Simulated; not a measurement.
# AsRu2: one candidate structure, part 2 of 2

Where does AsRu2 go from the start given, CaC2 type (I4/mmm, No. 139)?

DFT PBE, scalar-relativistic, plane waves, PAW. The steps go on from the part before.

### 4 Full relaxation

Contents of input.yaml:

```yaml
crystal:
  lattice:
    - [-1.7484169511, 1.7484169511, 3.6989496225]
    - [1.7484169511, -1.7484169511, 3.6989496225]
    - [1.7484169511, 1.7484169511, -3.6989496225]
  atoms:
    - { symbol: As, position: [0.0, 0.0, 0.0] }
    - { symbol: Ru, position: [0.6692608854, 0.6692608854, 0.0] }
    - { symbol: Ru, position: [0.3307391146, 0.3307391146, 0.0] }
basis:
  ecutwfc: 420
kpoints:
  mp_grid: { grid: [18, 18, 18] }
hamiltonian:
  xc: pbe
scf:
  occupations: { method: gaussian, width: 0.1 }
output:
  forces: true
  stress: true
  eigenvalues: true
relax:
  adjacent_minimum: "off"
  f_tol: 0.01
  max_steps: 80
  cell: { stress_tol: 0.05 }
```

Command:

```
$ dft run input.yaml --threads 1 --pin off --max-ram 2560MiB --backend cpu --events-out ev --progress --plain --runs-dir out
```

What it wrote (excerpt; [...] marks lines left out):

```text
Warning: RAYON_NUM_THREADS=1 ignored (pool sized by the plan → 1); use --threads N
[...]
Pseudopotentials: kind: paw
Pseudopotential: As, paw, valence charge 15, recommended cutoff 420 eV (normal), As.paw
Pseudopotential: Ru, paw, valence charge 16, recommended cutoff 420 eV (normal), Ru.paw
Functional definition: PBE
[...]
Crystal: 3 atoms, lattice volume = 45.230 Å³
Basis set: ecut = 420 eV, 869 PW (Γ), exchange–correlation on 60×60×60 points (8 copies of the dense FFT grid, shifted against one another)
Bands: 29, of which v1, the nominal top of the filled ones, is band 24 counted from 1 (23 counted from 0)
Symmetry: 16 space group operations
Space group: I4/mmm (ITA 139), of the structure as read, at distance tolerance 3.6e-5 Å
k-points: 480 of 5832
[...]
SCF iter   1: F=—  HF=-16612.364131 eV  |F-HF|=—  |Δ(HF+E_count)|=         —  Δρ=1.82e-2  dr2=5.65e-2  ethr=1.77e-3  ⟨swp⟩=5.1  Hψ=53513  notcnv=0
[...]
  atom   3  Ru     0.00000000     0.00000000     0.00006933
[...]
--- Stress (GPa, compression-positive) ---
       -0.010595       0.000000       0.000000
        0.000000      -0.010595       0.000000
        0.000000      -0.000000       0.024460
  P = ⅓ Tr σ = 0.0011 GPa (0.011 kbar)
--- Band table (eV; the first three rows and the last of 480) ---
[...]
--- Relaxed structure (5 steps of the walk, 5 accepted, 1 SCFs on fresh bases) ---
  F+E_penalty+E_count = -16612.35145085 eV   max|allowed force component| = 6.933e-5 eV/Å   (the final SCF, on the basis selected at the relaxed cell)
  cell:  # Å, volume = 45.3113 Å³
    - [-1.7517282381769317, 1.7517282381769317, 3.691588292055556]
    - [1.7517282381769317, -1.7517282381769317, 3.691588292055556]
    - [1.7517282381769317, 1.7517282381769317, -3.691588292055556]
  atoms:
    - { symbol: As, position: [-7.171405196502196e-37, -5.952266313096824e-36, -6.669406832747043e-36] }
    - { symbol: Ru, position: [0.6685816291194088, 0.6685816291194088, -3.496904180566661e-36] }
    - { symbol: Ru, position: [0.3314183708805913, 0.3314183708805913, -5.344329485055329e-37] }
```

It took 3.7 min on 1 thread of Arm Neoverse V1, shared host; peak memory 0.72 GiB.

Relaxation path:

| step | E - E(step 1) (eV/cell) | largest force component (eV/Å) | pressure (GPa) | volume (Å³) |
| --- | --- | --- | --- | --- |
| 1 | 0.0000 | 0.0987 | 0.15 | 45.23 |
| 2 | -0.0006 | 0.0162 | -0.24 | 45.35 |
| 3 | -0.0007 | 0.0098 | 0.04 | 45.29 |
| 4 | -0.0007 | 0.0050 | -0.01 | 45.31 |
| 5 | -0.0007 | 0.0001 | 0.00 | 45.31 |
| 6 | -0.0007 | 0.0001 | 0.00 | 45.31 |

Step 1 is the start. Step 6 repeats the geometry before it on a plane-wave basis chosen anew for that cell, so its energy need not be comparable with the rows above.

Lengths and angles in the start's conventional setting:

|  | before | after | change |
| --- | --- | --- | --- |
| a (Å) | 3.497 | 3.503 | +0.2 % |
| b (Å) | 3.497 | 3.503 | +0.2 % |
| c (Å) | 7.398 | 7.383 | -0.2 % |
| volume (Å³/atom) | 15.08 | 15.10 | +0.2 % |
| shortest distance (Å) | 2.447 | 2.447 | 0.0 % |
| space group (0.01 Å) | I4/mmm | I4/mmm | same |

Forces and stress were held to the start's 16 operations: a distortion of lower symmetry was not tested.

### 5 A run with other settings

Contents of input.yaml:

```yaml
crystal:
  lattice:
    - [-1.7517282382, 1.7517282382, 3.6915882921]
    - [1.7517282382, -1.7517282382, 3.6915882921]
    - [1.7517282382, 1.7517282382, -3.6915882921]
  atoms:
    - { symbol: As, position: [0.0, 0.0, 0.0] }
    - { symbol: Ru, position: [0.6685816291, 0.6685816291, 0.0] }
    - { symbol: Ru, position: [0.3314183709, 0.3314183709, 0.0] }
basis:
  ecutwfc: 420
kpoints:
  mp_grid: { grid: [18, 18, 18] }
hamiltonian:
  xc: pbe
scf:
  occupations: { method: gaussian, width: 0.1 }
  max_iter: 60
output:
  forces: true
  eigenvalues: true
  stress: true
magnetization:
  spin_polarized: true
  initial_magnetization: 7
```

Command:

```
$ dft run input.yaml --threads 1 --pin off --max-ram 2560MiB --backend cpu --events-out ev --progress --plain --runs-dir out
```

What it wrote (excerpt; [...] marks lines left out):

```text
Warning: RAYON_NUM_THREADS=1 ignored (pool sized by the plan → 1); use --threads N
[...]
[... 4 set-up lines as earlier in the session ...]
[...]
Crystal: 3 atoms, lattice volume = 45.311 Å³
Basis set: ecut = 420 eV, 869 PW (Γ), exchange–correlation on 60×60×60 points (8 copies of the dense FFT grid, shifted against one another)
Bands: 33, of which v1, the nominal top of the filled ones, is band 24 counted from 1 (23 counted from 0)
[... 2 set-up lines as earlier in the session ...]
Magnetic group: BNS 139.531 (UNI 1191), of the structure as read, at distance tolerance 3.6e-5 Å
k-points: 480 of 5832
[...]
Starting moments: Σ|m| = 7 μB on 3 of 3 sites
[...]
WARN: the starting moments were not kept: the SCF closed with an absolute magnetisation of 6.8e-6 μB, where they sum to 7 μB in size (3 sites). That is at most 0.1 of that sum. Measured as dr2_m measures the in/out step, that magnetisation stands 1.5e-11 eV from none, at or under the [...]
SCF converged after 14 iterations
Magnetization: 0.0000 μB (23.5000 up, 23.5000 down)
Absolute magnetization: 0.0000 μB (∫|ρ↑−ρ↓|, with the PAW one-centre terms)
Spin contamination: 0.0000 ħ² per cell (⟨S²⟩ above its minimum at these occupations)
Per-site moments (μB) at R_I (Å): [(-1.7504795440593264e-8, 1.0093546466860686), (2.9494786835291107e-6, 1.009354646686069), (2.949478683590015e-6, 1.0093546466860686)]
Free energy (F): -16612.351451 eV
[...]
E sigma→0 (E₀):  -16612.342496 eV
Entropy (-TS):   -0.017909 eV (-5.970 meV/atom)
Fermi energy:    19.329332 eV
[...]
--- Forces (eV/Å), atoms counted from 1 ---
  atom   1  As     0.00000000     0.00000000     0.00000000
  atom   2  Ru     0.00000000     0.00000000    -0.00007226
  atom   3  Ru     0.00000000     0.00000000     0.00007226
[...]
--- Stress (GPa, compression-positive) ---
       -0.010581       0.000000       0.000000
        0.000000      -0.010581       0.000000
        0.000000       0.000000       0.024476
  P = ⅓ Tr σ = 0.0011 GPa (0.011 kbar)
--- Band table (eV; the first three rows and the last of 960) ---
[...]
```

Run time: 2.2 min. Hardware: 1 thread of Arm Neoverse V1, shared host; peak memory 1.1 GiB.

### 6 Checking the result

This run ends as converged, with warnings (seeded moment not kept). Its log warns: «the starting moments were not kept: the SCF closed with an absolute magnetisation of 6.8e-6 μB, where they sum to 7 μB in size (3 sites) ...»

The suspect setting: magnetization.spin_polarized is true; magnetization.initial_magnetization is 7. What could go wrong: unrealistic starting moment. The run ends with a total moment of 0.00 μB. No harm here: the energy lies within 1 meV an atom of the sound run's.

To undo it: delete magnetization.spin_polarized and magnetization.initial_magnetization (the default then holds).

| run | ending | energy change | pressure (GPa) | gap (eV) | force (eV/Å) | cycles | time |
| --- | --- | --- | --- | --- | --- | --- | --- |
| step 4 | converged | 0 | 0.0 | 0.00 | 0.00 | - | 3.7 min |
| altered | converged | 0.0 meV/atom | 0.0 | 0.00 | 0.00 | 14 | 2.2 min |

With the changed spin polarisation the energy stays within 0.5 meV/atom: no moment survives, so both runs end on the same non-magnetic state.

### 7 Results

The summary covers parts 1 to 2. Changes of volume or cell count from the first structure of part 1.

Formation energies count from the elements, computed with the same settings in runs not shown here.

| quantity | value |
| --- | --- |
| cell (conventional) | a = 3.503 Å, b = 3.503 Å, c = 7.383 Å, α = 90.00°, β = 90.00°, γ = 90.00° |
| space group | I4/mmm (No. 139) |
| volume | 15.10 Å³/atom |
| gap on the mesh | none (metal) |
| formation energy from the elements | +0.391 eV/atom |

In words: The space group stayed I4/mmm, and from the first guess the volume went from 16.41 to 15.10 Å³/atom. The formation energy of +0.39 eV/atom is positive, so the elements lie lower than this structure; another structure of the compound can lie lower. Where forces pass 15 eV/Å atoms stand far too close, the PAW spheres overlap strongly and those numbers are rough.
